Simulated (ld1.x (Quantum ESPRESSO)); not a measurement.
# Pseudopotential generation for Pd: TM, PBE

Do these settings give a usable potential? It is generated, then checked for transferability, scattering, ghosts and hardness.

Program: ld1.x (Quantum ESPRESSO) 7.5. Reference atom: PBE, scalar-relativistic, spherical and spin-unpolarised. All values are calculated.

## 1. The atom and the settings

Typed settings, in words:

```json
{"element": "palladium (Pd, Z = 46)", "type": "norm-conserving Troullier–Martins (Kleinman–Bylander form)", "frozen core": "[Kr]", "valence charge": "10", "reference configuration": "4d10 5s0 5p0", "partial waves": "5s (bound, empty): rc 1.88 bohr; 4d (bound): rc 0.98 bohr; 5p (bound, empty): rc 2.94 bohr", "local potential": "the p channel", "core correction": "not asked for"}
```

The outer shells as boxes (Hund's rule for the drawing; the calculation is spin-unpolarised):

```
[Kr] core
4d [↑↓][↑↓][↑↓][↑↓][↑↓]
5s [  ]
5p [  ][  ][  ]
```

An earlier all-electron run gives the scale for the radii.

All-electron outer shells of the reference configuration (PBE, scalar-relativistic, ld1.x):

| shell | level (eV) | outermost node (bohr) | outermost maximum (bohr) |
| --- | --- | --- | --- |
| 4s | -85.33 | 0.45 | 0.85 |
| 4p | -51.20 | 0.46 | 0.91 |
| 4d | -4.05 | 0.45 | 1.10 |
| 5s | -3.32 | 1.15 | 2.67 |
| 5p | -0.31 | 1.32 | 4.52 |

## 2. Generation

Pd.in

```
 &input
   title='Pd', zed=46., rel=1, dft='PBE', iswitch=3,
   config='[Kr] 4d10 5s0 5p0',
   nld=3, rlderiv=3.20, eminld=-2.0, emaxld=5.0, deld=0.02
 /
 &inputp
   pseudotype=2, tm=.true., lloc=1,
   nlcc=.false.,
   file_pseudopw='Pd.UPF', file_wfcaegen='ae.wfc', file_wfcncgen='nc.wfc', file_beta='beta', file_chi='chi'
 /
3
5S  1  0   0.00   0.00  1.88  1.88  0.0
4D  3  2  10.00   0.00  0.98  0.98  0.0
5P  2  1   0.00   0.00  2.94  2.94  0.0
 &test
   configts(1)='4d10 5s0 5p0'
 /
```

The run is started by

```console
ld1.x < Pd.in > Pd.out
```

The output, Pd.out (without the banner and most projector matrices):

```text
     Program LD1 v.7.5
     --------------------------- All-electron run ----------------------------

     Pd
     scalar relativistic calculation

     atomic number is 46.00
     dft =PBE   lsd =0 sic =0 latt =0  beta=0.20 tr2=1.0E-14
     Exchange-correlation= PBE
                           (   1   4   3   4   0   0   0)
     mesh =1235 r(mesh) =  99.12271 a.u. xmin = -7.00 dx = 0.01250
     1 Ry =  13.60569312 eV, c = 137.03599908

     n l     nl                  e(Ry)          e(Ha)          e(eV)
     1 0     1S 1( 2.00)     -1776.1962      -888.0981    -24166.3802
     2 0     2S 1( 2.00)      -259.3229      -129.6615     -3528.2678
     2 1     2P 1( 6.00)      -232.4914      -116.2457     -3163.2072
     3 0     3S 1( 2.00)       -46.7496       -23.3748      -636.0611
     3 1     3P 1( 6.00)       -37.9302       -18.9651      -516.0664
     4 0     4S 1( 2.00)        -6.2717        -3.1359       -85.3312
     4 1     4P 1( 6.00)        -3.7630        -1.8815       -51.1986
     3 2     3D 1(10.00)       -23.9242       -11.9621      -325.5048
     4 2     4D 1(10.00)        -0.2975        -0.1487        -4.0476
     5 0     5S 1( 0.00)        -0.2441        -0.1221        -3.3218
     5 1     5P 1( 0.00)        -0.0230        -0.0115        -0.3132

     final scf error:  7.7E-16 reached in  27 iterations

     Etot =  -10091.788518 Ry,   -5045.894259 Ha, -137305.777636 eV

     Ekin =   10467.765978 Ry,    5233.882989 Ha,  142421.211579 eV
     Encl =  -24386.667587 Ry,  -12193.333794 Ha, -331797.515482 eV
     Eh   =    4114.946448 Ry,    2057.473224 Ha,   55986.698584 eV
     Exc  =    -287.833356 Ry,    -143.916678 Ha,   -3916.172318 eV

     normalization and overlap integrals

     s(1S/1S) =  1.000000  <r> =   0.0319  <r2> =    0.0014  r(max) =   0.0207
     s(2S/2S) =  1.000000  <r> =   0.1383  <r2> =    0.0226  r(max) =   0.1175
     s(2P/2P) =  1.000000  <r> =   0.1206  <r2> =    0.0178  r(max) =   0.0938
     s(3S/3S) =  1.000000  <r> =   0.3793  <r2> =    0.1646  r(max) =   0.3401
     s(3P/3P) =  1.000000  <r> =   0.3787  <r2> =    0.1666  r(max) =   0.3358
     s(4S/4S) =  1.000000  <r> =   0.9469  <r2> =    1.0171  r(max) =   0.8469
     s(4P/4P) =  1.000000  <r> =   1.0444  <r2> =    1.2533  r(max) =   0.9129
     s(3D/3D) =  1.000000  <r> =   0.3576  <r2> =    0.1526  r(max) =   0.2819
     s(4D/4D) =  1.000000  <r> =   1.5904  <r2> =    3.2563  r(max) =   1.1012
     s(5S/5S) =  1.000000  <r> =   3.4552  <r2> =   14.0373  r(max) =   2.6748
     s(5P/5P) =  1.000000  <r> =   6.4137  <r2> =   52.0723  r(max) =   4.5216

     ------------------------ End of All-electron run ------------------------

     --------------------- Generating NC pseudopotential ---------------------

      Generating local pot.: lloc=1, matching radius rcloc =   2.9400

      Wfc   5S  rcut= 1.861  Using Troullier-Martins method

      Wfc   4D  rcut= 0.972  Using Troullier-Martins method

     ------------------- End of pseudopotential generation -------------------

     [... the all-electron block is printed once more ...]


     Computing logarithmic derivative in   3.20633
     Computing logarithmic derivative in   3.20633
     Computing the partial wave expansion
     R is outside the sphere for l=    0 j= 0.00
       no projector for channel:   1
     R is outside the sphere for l=    2 j= 0.00

     ---------------------- Testing the pseudopotential ----------------------

     Pd
     scalar relativistic calculation

     atomic number is 46.00   valence charge is 10.00
     dft =PBE   lsd =0 sic =0 latt =0  beta=0.20 tr2=1.0E-14
     mesh =1235 r(mesh) =  99.12271 xmin = -7.00 dx = 0.01250

     n l     nl             e AE (Ry)        e PS (Ry)    De AE-PS (Ry)
     3 2     4D   1(10.00)       -0.29749       -0.29737       -0.00012
     1 0     5S   1( 0.00)       -0.24415       -0.24414       -0.00000
     2 1     5P   1( 0.00)       -0.02302       -0.02304        0.00002

     eps = 9.7E-15  iter =  5

     Etot =  -10091.788518 Ry,   -5045.894259 Ha, -137305.777636 eV
     Etotps =   -58.120898 Ry,     -29.060449 Ha,    -790.775099 eV

     Ekin =      57.092794 Ry,      28.546397 Ha,     776.787040 eV
     Encl =    -103.128193 Ry,     -51.564097 Ha,   -1403.130550 eV
     Ehrt =      58.101144 Ry,      29.050572 Ha,     790.506333 eV
     Ecxc =      -9.926639 Ry,      -4.963319 Ha,    -135.058802 eV
     Epseu=     -60.260004 Ry,     -30.130002 Ha,    -819.879120 eV

     ---------------------- End of pseudopotential test ----------------------
```

Run time: 1.4 s. Hardware: 1 thread of Neoverse-V1, shared host. (Generation and the later configuration tests together.)

Partial waves on a coarse radial grid (AE all-electron, PS pseudo):

```tsv
r (bohr)	5p AE	5p PS	5s AE	5s PS
0.147	0.0044	0.0010	-0.0282	0.0408
0.294	0.0717	0.0039	0.1543	0.0772
0.441	0.0038	0.0088	-0.0032	0.1060
0.588	-0.0768	0.0159	-0.1829	0.1255
0.735	-0.1173	0.0251	-0.2467	0.1375
0.882	-0.1166	0.0367	-0.2054	0.1464
1.029	-0.0883	0.0509	-0.1043	0.1584
1.176	-0.0457	0.0676	0.0182	0.1800
1.323	0.0021	0.0871	0.1394	0.2171
1.470	0.0500	0.1090	0.2477	0.2728
1.617	0.0953	0.1332	0.3392	0.3429
1.764	0.1368	0.1591	0.4131	0.4132
1.911	0.1741	0.1860	0.4708	0.4708
2.058	0.2074	0.2129	0.5141	0.5141
2.205	0.2368	0.2389	0.5449	0.5449
2.352	0.2627	0.2633	0.5654	0.5654
2.499	0.2853	0.2854	0.5771	0.5771
2.646	0.3050	0.3050	0.5817	0.5817
2.793	0.3221	0.3221	0.5804	0.5804
2.940	0.3368	0.3368	0.5744	0.5744
3.087	0.3494	0.3494	0.5647	0.5647
3.234	0.3602	0.3602	0.5521	0.5521
3.381	0.3692	0.3692	0.5372	0.5372
3.528	0.3767	0.3767	0.5207	0.5207
3.675	0.3828	0.3828	0.5029	0.5029
3.822	0.3877	0.3877	0.4843	0.4843
```

## 3. Testing the new file in other configurations

Pd.test.in

```
 &input
   title='Pd', zed=46., rel=1, dft='PBE', iswitch=2,
   config='[Kr] 4d10 5s0 5p0'
 /
 &test
   file_pseudo='Pd.UPF', nconf=8,
   configts(1)='4d10 5s0 5p0',
   configts(2)='4d9 5s0 5p0',
   configts(3)='4d8 5s0 5p0',
   configts(4)='4d7 5s0 5p0',
   configts(5)='4d6 5s0 5p0',
   configts(6)='4d9 5s1 5p0',
   configts(7)='4d9.5 5s0 5p0',
   configts(8)='4d9 5s0 5p1'
 /
```

The run is started by

```console
ld1.x < Pd.test.in > Pd.test.out
```

Pd.test.out, the pseudopotential blocks, each with the warnings that came before it:

```text
     ---------------------- Testing the pseudopotential ----------------------

     Pd
     scalar relativistic calculation

     atomic number is 46.00   valence charge is 10.00
     dft =PBE   lsd =0 sic =0 latt =0  beta=0.20 tr2=1.0E-14
     mesh =1235 r(mesh) =  99.12271 xmin = -7.00 dx = 0.01250

     n l     nl             e AE (Ry)        e PS (Ry)    De AE-PS (Ry)
     3 2     4D   1(10.00)       -0.29749       -0.29737       -0.00012
     1 0     5S   1( 0.00)       -0.24415       -0.24414       -0.00000
     2 1     5P   1( 0.00)       -0.02302       -0.02304        0.00002

     eps = 1.3E-16  iter =  7

     Etot =  -10091.788518 Ry,   -5045.894259 Ha, -137305.777636 eV
     Etotps =   -58.120898 Ry,     -29.060449 Ha,    -790.775100 eV

     Ekin =      57.092795 Ry,      28.546397 Ha,     776.787042 eV
     Encl =    -103.128193 Ry,     -51.564097 Ha,   -1403.130553 eV
     Ehrt =      58.101144 Ry,      29.050572 Ha,     790.506336 eV
     Ecxc =      -9.926639 Ry,      -4.963319 Ha,    -135.058803 eV
     Epseu=     -60.260004 Ry,     -30.130002 Ha,    -819.879123 eV

     ---------------------- End of pseudopotential test ----------------------

     ---------------------- Testing the pseudopotential ----------------------

     Pd
     [...]
     n l     nl             e AE (Ry)        e PS (Ry)    De AE-PS (Ry)
     3 2     4D   1( 9.00)       -1.07411       -1.09058        0.01647  !
     1 0     5S   1( 0.00)       -0.81158       -0.81219        0.00061
     2 1     5P   1( 0.00)       -0.45944       -0.45724       -0.00220

     eps = 1.8E-17  iter =  9

     Etot =  -10091.118567 Ry,   -5045.559283 Ha, -137296.662487 eV
     Etotps =   -57.444338 Ry,     -28.722169 Ha,    -781.570030 eV
     dEtot_ae =       0.669951 Ry
     dEtot_ps =       0.676560 Ry,   Delta E=      -0.006609 Ry

     [...]
     ---------------------- End of pseudopotential test ----------------------

     ---------------------- Testing the pseudopotential ----------------------

     Pd
     [...]
     n l     nl             e AE (Ry)        e PS (Ry)    De AE-PS (Ry)
     3 2     4D   1( 8.00)       -2.00839       -2.05705        0.04866  !
     1 0     5S   1( 0.00)       -1.48819       -1.50305        0.01487  !
     2 1     5P   1( 0.00)       -1.03472       -1.03346       -0.00126

     eps = 7.4E-15  iter = 12

     Etot =  -10089.588436 Ry,   -5044.794218 Ha, -137275.843995 eV
     Etotps =   -55.882505 Ry,     -27.941253 Ha,    -760.320221 eV
     dEtot_ae =       2.200082 Ry
     dEtot_ps =       2.238392 Ry,   Delta E=      -0.038310 Ry

     [...]
     ---------------------- End of pseudopotential test ----------------------

     Warning: n=3, l=2 expected 0 nodes, found 1
     ---------------------- Testing the pseudopotential ----------------------

     Pd
     [...]
     n l     nl             e AE (Ry)        e PS (Ry)    De AE-PS (Ry)
     3 2     4D   1( 7.00)       -3.06040       -3.14775        0.08735  !
     1 0     5S   1( 0.00)       -2.24747       -2.30340        0.05592  !
     2 1     5P   1( 0.00)       -1.70442       -1.71129        0.00687  !

     eps = 2.8E-17  iter =  9

     Etot =  -10087.063043 Ry,   -5043.531521 Ha, -137241.484272 eV
     Etotps =   -53.288982 Ry,     -26.644491 Ha,    -725.033534 eV
     dEtot_ae =       4.725475 Ry
     dEtot_ps =       4.831916 Ry,   Delta E=      -0.106441 Ry

     [...]
     ---------------------- End of pseudopotential test ----------------------

     ---------------------- Testing the pseudopotential ----------------------

     Pd
     [...]
     n l     nl             e AE (Ry)        e PS (Ry)    De AE-PS (Ry)
     3 2     4D   1( 6.00)       -4.20893       -4.33184        0.12291  !
     1 0     5S   1( 0.00)       -3.07584       -3.21625        0.14041  !
     2 1     5P   1( 0.00)       -2.45090       -2.47684        0.02594  !

     eps = 1.0E-17  iter =  9

     Etot =  -10083.436205 Ry,   -5041.718103 Ha, -137192.138636 eV
     Etotps =   -49.555942 Ry,     -24.777971 Ha,    -674.242939 eV
     dEtot_ae =       8.352312 Ry
     dEtot_ps =       8.564956 Ry,   Delta E=      -0.212643 Ry

     [...]
     ---------------------- End of pseudopotential test ----------------------

     ---------------------- Testing the pseudopotential ----------------------

     Pd
     [...]
     n l     nl             e AE (Ry)        e PS (Ry)    De AE-PS (Ry)
     3 2     4D   1( 9.00)       -0.49149       -0.50487        0.01337  !
     1 0     5S   1( 1.00)       -0.32005       -0.31949       -0.00055
     2 1     5P   1( 0.00)       -0.05823       -0.05653       -0.00170

     eps = 3.9E-15  iter = 14

     Etot =  -10091.678207 Ry,   -5045.839103 Ha, -137304.276774 eV
     Etotps =   -58.004087 Ry,     -29.002044 Ha,    -789.185811 eV
     dEtot_ae =       0.110311 Ry
     dEtot_ps =       0.116811 Ry,   Delta E=      -0.006499 Ry

     [...]
     ---------------------- End of pseudopotential test ----------------------

     BEWARE! Errors in PS-KS equations
     ---------------------- Testing the pseudopotential ----------------------

     Pd
     [...]
     n l     nl             e AE (Ry)        e PS (Ry)    De AE-PS (Ry)
     3 2     4D   1( 9.50)       -0.66208       -0.66790        0.00582  !
     1 0     5S   1( 0.00)       -0.51149       -0.51077       -0.00072
     2 1     5P   1( 0.00)       -0.21806       -0.21688       -0.00119

     eps = 3.4E-15  iter =  9

     Etot =  -10091.550850 Ry,   -5045.775425 Ha, -137302.543995 eV
     Etotps =   -57.882021 Ry,     -28.941010 Ha,    -787.525013 eV
     dEtot_ae =       0.237668 Ry
     dEtot_ps =       0.238877 Ry,   Delta E=      -0.001209 Ry

     [...]
     ---------------------- End of pseudopotential test ----------------------

     ---------------------- Testing the pseudopotential ----------------------

     Pd
     [...]
     n l     nl             e AE (Ry)        e PS (Ry)    De AE-PS (Ry)
     3 2     4D   1( 9.00)       -0.62724       -0.64563        0.01839  !
     1 0     5S   1( 0.00)       -0.41275       -0.41382        0.00108
     2 1     5P   1( 1.00)       -0.12492       -0.12408       -0.00084

     eps = 4.8E-15  iter = 17

     Etot =  -10091.403492 Ry,   -5045.701746 Ha, -137300.539090 eV
     Etotps =   -57.727789 Ry,     -28.863895 Ha,    -785.426585 eV
     dEtot_ae =       0.385026 Ry
     dEtot_ps =       0.393109 Ry,   Delta E=      -0.008083 Ry

     [...]
     ---------------------- End of pseudopotential test ----------------------
```

1 test gave no usable energy difference (4d9.5 5s0 5p0).

Excitation and ionisation energies from 4d10 5s0 5p0, with the error of the potential. A star marks tests that logged a warning.

```csv
valence configuration,charge,ΔE all-electron (eV),error AE − PS (meV)
4d9 5s0 5p0,+1,9.115,-90
4d8 5s0 5p0,+2,29.934,-521
4d7 5s0 5p0 *,+3,64.293,-1448
4d6 5s0 5p0,+4,113.639,-2893
4d9 5s1 5p0,0,1.501,-88
4d9 5s0 5p1,0,5.239,-110
```

## 4. Logarithmic derivatives

Taken from the files of the generation run. The phase is arctan(r·u′/u) with u = r·R, unwrapped, with energies in Ry. A pole is an energy at which the radial function vanishes at the test radius. The pseudo phase is shifted by a multiple of π to meet the all-electron one at the reference energy. Levels narrower than the energy grid can be missing from the poles. The last column is the largest difference on the grid between −1 and +1 Ry.

| channel | radius (bohr) | reference (Ry) | poles AE | poles PS | window around the reference with phases within 0.05 rad (Ry) | largest difference near zero (rad) |
| --- | --- | --- | --- | --- | --- | --- |
| s | 3.21 | -0.24 | 0.79 | 0.72, 3.46 | below 1.2 | 0.024 |
| p | 3.21 | -0.02 | 1.67 | 1.58 | below 2.5 | 0.010 |
| d | 3.21 | -0.30 | -0.19, 3.38 | -0.18, 4.34 | below 0.6 | 0.117 |

Phases (rad) along the scan:

```tsv
E (Ry)	d AE	d PS	p AE	p PS
-2.00	1.359	1.361	1.338	1.336
-1.52	1.329	1.332	1.299	1.298
-1.04	1.276	1.280	1.235	1.233
-0.56	1.077	1.088	1.102	1.101
-0.08	-1.698	-1.689	0.677	0.677
0.40	-1.913	-1.881	-0.754	-0.762
0.88	-2.187	-2.070	-1.340	-1.350
1.36	-3.148	-2.557	-1.509	-1.523
1.84	-4.225	-3.743	-1.598	-1.619
2.32	-4.514	-4.322	-1.667	-1.706
2.80	-4.631	-4.514	-1.743	-1.837
3.28	-4.700	-4.607	-1.862	-2.233
3.76	-4.754	-4.663	-2.167	-3.924
4.24	-4.807	-4.705	-3.420	-4.454
4.72	-4.873	-4.739	-4.287	-4.590
```

## 5. Cutoff and ghost test in a Bessel basis

This step uses the generator's waves and projectors in a separate script. Basis: spherical Bessel functions vanishing at 20 bohr, q² up to the cutoff; potential fixed at the reference.

All-electron valence levels (Ry): 5s -0.2442, 4d -0.2975, 5p -0.0230. The lowest levels of each channel (Ry) by cutoff; the last column sums, over occupied levels, occupation times the distance from the level at 400 Ry. A positive value at high cutoff is not a bound level.

```tsv
cutoff (Ry)	s #1	d #1	p #1	f #1	Σ f·Δε (mRy)
8	-0.2231	0.0664	-0.0225	0.1140	3638.3
18	-0.2407	0.0651	-0.0225	0.1140	3626.0
35	-0.2432	-0.1363	-0.0225	0.1140	1611.9
55	-0.2439	-0.2587	-0.0225	0.1140	387.6
80	-0.2440	-0.2807	-0.0225	0.1140	168.1
120	-0.2441	-0.2935	-0.0225	0.1140	39.7
160	-0.2441	-0.2970	-0.0225	0.1140	4.2
200	-0.2442	-0.2973	-0.0225	0.1140	2.2
260	-0.2442	-0.2974	-0.0225	0.1140	0.6
350	-0.2442	-0.2975	-0.0225	0.1140	0.0
400	-0.2442	-0.2975	-0.0225	0.1140	0.0
```

The sum stays within 10 mRy from 160 Ry and within 1 mRy from 260 Ry. The sum leaves out empty levels, which can need more. Ghost test: no level below the all-electron spectrum of its channel (s, d, p, f tested).

## 6. Outcome

| quantity | value |
| --- | --- |
| cutoffs for 10 and 1 mRy, occupied levels | 160 Ry and 260 Ry |
| bound ghosts | none found |
| largest test error (AE − PS) | -2893 meV, for 4d6 5s0 5p0 (1 test unsolved) |
| largest phase difference near zero energy, channels read | 0.117 rad |

What this shows: The worst unpolarised test, 4d6 5s0 5p0, is off by 2893 meV on 113.6 eV; by total energies transferability rates as poor. That test lies far up in energy; among those under 40 eV, nearer to bonding, the largest error is 521 meV. By its cutoff, 160 Ry for the looser tolerance, it is very hard. The Bessel-basis test finds no level below the valence levels. Near zero energy the largest phase difference among the channels read is 0.12 rad, in the d channel.
